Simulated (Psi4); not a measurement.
# r2SCAN/def2-SVP (core potential) run of SnH3Cl (SMILES [Cl][SnH3])

What is the vertical singlet–triplet gap of SnH3Cl at r2SCAN/def2-SVP (core potential)? 

The results are computed with Psi4 1.11.

12 further runs of the same task are left out: 12 that didn't finish.

### Step 1. The system as given

SnH3Cl: 5 atoms, total charge 0, spin state singlet. As SMILES, `[Cl][SnH3]`. Geometry: relaxed at PBE0-D4/def2-TZVP.

Bond lengths: Cl1–Sn2 2.334 Å, Sn2–H3 1.700 Å, Sn2–H4 1.700 Å, Sn2–H5 1.700 Å. Angles: Cl1–Sn2–H3 106.1°, Cl1–Sn2–H4 106.1°, Cl1–Sn2–H5 106.1°, H3–Sn2–H4 112.7°, H3–Sn2–H5 112.7°, H4–Sn2–H5 112.7°.

### Step 2. The energy at r2SCAN/def2-SVP (core potential)

input.inp

```
memory 1600 mb

molecule m {
  Cl    -1.839400     0.332400     1.029900
  Sn     0.168900    -0.044500    -0.097500
  H     -0.120500     0.362900    -1.722400
  H      0.522700    -1.694200     0.111100
  H      1.318200     0.969900     0.637400
  symmetry c1
  no_reorient
  no_com
}

set globals {
  basis def2-SVP
  puream true
  e_convergence 1e-09
  d_convergence 1e-08
  scf_type pk
  dft_radial_points 99
  dft_spherical_points 590
}

result, w = energy('r2scan', return_wfn=True)
oeprop(w, 'MULLIKEN_CHARGES', 'WIBERG_LOWDIN_INDICES', 'QUADRUPOLE', title='R2SCAN')
print_variables()
```

On the command line:

```bash
$ psi4 -n 1 input.inp input.out
```

input.out:

```text
[...]
    !!!  WARNING: ECP capability is in beta. Please check occupations closely.  !!!
[...]
  Running in c1 symmetry.
[...]
  Nuclear repulsion =  114.226496944951634
[...]
  Multiplicity = 1
[...]
  Nalpha       = 21
  Nbeta        = 21
[...]
    Number of basis functions: 59
[...]
   @RKS iter   1:  -676.15170568837755   -1.24859e+00   5.57097e-03 DIIS/ADIIS
[...]
   @RKS iter  10:  -676.21385191803745   -5.57066e-12   8.05398e-09 DIIS
[...]
    Orbital Energies [Eh]
    ---------------------
    Doubly Occupied:
       1A   -101.144719     2A     -9.344576     3A     -7.093537
       4A     -7.086287     5A     -7.086287     6A     -5.072174
       7A     -3.414664     8A     -3.409152     9A     -3.409152
      10A     -1.004811    11A     -0.999327    12A     -0.999327
      13A     -0.994800    14A     -0.994800    15A     -0.749360
      16A     -0.500758    17A     -0.333095    18A     -0.332555
      19A     -0.332549    20A     -0.272363    21A     -0.272362
[...]
  @RKS Final Energy:  -676.21385191803745
   => Energetics <=
    Nuclear Repulsion Energy =            114.2264969449516343
    One-Electron Energy =               -1241.2075693811125348
    Two-Electron Energy =                 498.2385696671254323
    DFT Exchange-Correlation Energy =     -47.4713491490018455
    Empirical Dispersion Energy =           0.0000000000000000
    VV10 Nonlocal Energy =                  0.0000000000000000
    Total Energy =                       -676.2138519180374487
[...]
 Multipole Moments:
 ------------------------------------------------------------------------------------
     Multipole            Electronic (a.u.)      Nuclear  (a.u.)        Total (a.u.)
 ------------------------------------------------------------------------------------
 L = 1.  Multiply by 2.5417464519 to convert [e a0] to [Debye]
 Dipole X            :         49.6637831          -48.8184288            0.8453542
 Dipole Y            :         -8.3040563            8.1454755           -0.1585808
 Dipole Z            :        -27.6665514           27.1920251           -0.4745262
 Magnitude           :                                                    0.9823171
 L = 2.  Multiply by 1.3450342976 to convert [e a0^2] to [Debye ang]
 Quadrupole XX       :       -245.9728368          214.8733117          -31.0995251
 Quadrupole XY       :         36.8065044          -36.4612869            0.3452174
[...]
  Mulliken Charges: (a.u.)
   Center  Symbol    Alpha    Beta     Spin     Total
       1    CL     8.66003  8.66003  0.00000 -0.32006
       2    SN    10.72244 10.72244  0.00000  0.55512
       3     H     0.53918  0.53918  0.00000 -0.07835
       4     H     0.53918  0.53918  0.00000 -0.07835
       5     H     0.53917  0.53917  0.00000 -0.07835
   Total alpha = 21.00000, Total beta = 21.00000, Total charge =  0.00000
  Wiberg Bond Indices using Orthogonal Lowdin Orbitals:
[...]
```

Run time: 8.7 s. Hardware: 1 thread of AMD EPYC 9R45 (Zen 5), shared host; peak memory 1.3 GiB.

### Step 3. The triplet

input.json

```json
{
  "schema_name": "qcschema_input",
  "schema_version": 1,
  "molecule": {
    "schema_name": "qcschema_molecule",
    "schema_version": 2,
    "symbols": ["Cl", "Sn", "H", "H", "H"],
    "geometry": [-3.47596223, 0.62814496, 1.94622894, 0.31917474, -0.08409281, -0.1842483, -0.227712, 0.68578161, -3.25486428, 0.98775985, -3.201574, 0.20994857, 2.49103698, 1.83284537, 1.20451143],
    "molecular_charge": 0,
    "molecular_multiplicity": 3,
    "fix_symmetry": "c1",
    "fix_com": true,
    "fix_orientation": true
  },
  "driver": "energy",
  "model": {
    "method": "r2scan",
    "basis": "def2-SVP"
  },
  "keywords": {
    "reference": "uks",
    "puream": true,
    "e_convergence": 1e-09,
    "d_convergence": 1e-08,
    "scf_type": "pk",
    "dft_radial_points": 99,
    "dft_spherical_points": 590,
    "maxiter": 200,
    "scf_properties": ["MULLIKEN_CHARGES", "WIBERG_LOWDIN_INDICES", "QUADRUPOLE"]
  }
}
```

On the command line:

```bash
$ psi4 --qcschema input.json -n 1 --memory 1600MB
```

stdout:

```text
[...]
  Running in c1 symmetry.
[...]
  Nuclear repulsion =  114.226497034569746
[...]
  Multiplicity = 3
[...]
  Nalpha       = 22
  Nbeta        = 20
[...]
    Number of basis functions: 59
[...]
   @UKS iter   1:  -675.85372637736361   -9.28589e-01   6.91925e-03 DIIS/ADIIS
[...]
   @UKS iter  25:  -675.99520474939231   -7.95808e-12   6.82361e-09 DIIS
[...]
   @S^2 Observed:                2.005784220E+00
[...]
    Orbital Energies [Eh]
    ---------------------
    Alpha Occupied:
       1A   -101.200392     2A     -9.400364     3A     -7.154369
       4A     -7.144706     5A     -7.139987     6A     -5.048726
       7A     -3.390236     8A     -3.387639     9A     -3.384708
      10A     -0.983527    11A     -0.980581    12A     -0.976898
      13A     -0.973528    14A     -0.973357    15A     -0.811222
      16A     -0.513396    17A     -0.380847    18A     -0.365685
      19A     -0.347079    20A     -0.335370    21A     -0.303537
      22A     -0.077135
    Alpha Virtual:
      23A     -0.022251    24A      0.014271    25A      0.018945
[...]
  @UKS Final Energy:  -675.99520474939231
   => Energetics <=
    Nuclear Repulsion Energy =            114.2264970345697463
    One-Electron Energy =               -1240.6282426619188755
    Two-Electron Energy =                 497.8161965769724020
    DFT Exchange-Correlation Energy =     -47.4096556990156373
    Empirical Dispersion Energy =           0.0000000000000000
    VV10 Nonlocal Energy =                  0.0000000000000000
    Total Energy =                       -675.9952047493923146
[...]
 Multipole Moments:
 ------------------------------------------------------------------------------------
     Multipole            Electronic (a.u.)      Nuclear  (a.u.)        Total (a.u.)
 ------------------------------------------------------------------------------------
 L = 1.  Multiply by 2.5417464519 to convert [e a0] to [Debye]
 Dipole X            :         48.6197977          -48.8184288           -0.1986311
 Dipole Y            :         -8.0686658            8.1454755            0.0768097
 Dipole Z            :        -27.2837373           27.1920251           -0.0917122
 Magnitude           :                                                    0.2318731
 L = 2.  Multiply by 1.3450342976 to convert [e a0^2] to [Debye ang]
 Quadrupole XX       :       -246.4584013          214.8733110          -31.5850903
 Quadrupole XY       :         36.6443579          -36.4612866            0.1830712
[...]
  Mulliken Charges: (a.u.)
   Center  Symbol    Alpha    Beta     Spin     Total
       1    CL     8.85750  8.13625  0.72125  0.00625
       2    SN    11.43952 10.54426  0.89526  0.01621
       3     H     0.62677  0.33753  0.28924  0.03570
       4     H     0.53829  0.49069  0.04760 -0.02898
       5     H     0.53792  0.49126  0.04666 -0.02919
   Total alpha = 22.00000, Total beta = 20.00000, Total charge =  0.00000
  Wiberg Bond Indices using Orthogonal Lowdin Orbitals:
  Total Bond Index:
[...]
```

The result, in JSON:

```text
{
 "driver": "energy",
 "model": {
  "method": "r2scan",
  "basis": "def2-SVP"
 },
 "success": true,
 "return_result": -675.9952047493923,
 "properties": {
  "calcinfo_nbasis": 59,
  "calcinfo_nmo": 59,
  "calcinfo_nalpha": 22,
  "calcinfo_nbeta": 20,
  "calcinfo_natom": 5,
  "nuclear_repulsion_energy": 114.22649703456975,
  "return_energy": -675.9952047493923,
  "scf_one_electron_energy": -1240.6282426619189,
  "scf_two_electron_energy": 497.8161965769724,
  "scf_xc_energy": -47.40965569901564,
  "scf_dipole_moment": [-0.1986310866682075, 0.07680968917969366, -0.09171216208145694],
  "scf_total_energy": -675.9952047493923,
  "scf_iterations": 25
 }
}
```

It took 30 s on 1 thread of AMD EPYC 9R45 (Zen 5), shared host; peak memory 1.3 GiB.

### Step 4. Results

Level: r2SCAN/def2-SVP (core potential).

| quantity | value |
| --- | --- |
| singlet: total energy | -676.21385 Eh |
| singlet: dipole moment | 2.50 D |
| singlet: HOMO energy | -7.41 eV |
| singlet: LUMO energy | -1.16 eV |
| singlet: HOMO–LUMO gap | 6.25 eV |
| triplet: total energy | -675.99520 Eh |
| triplet: dipole moment | 0.59 D |
| triplet: HOMO energy (highest over α and β) | -2.10 eV |
| triplet: ⟨S²⟩ | 2.006 |
| vertical energy of the triplet above the singlet | 5.950 eV |

What this shows: At this shape the triplet lies 5.95 eV (137 kcal/mol) above the singlet. Mulliken charges (singlet) run from -0.32 on Cl1 to +0.56 on Sn2.
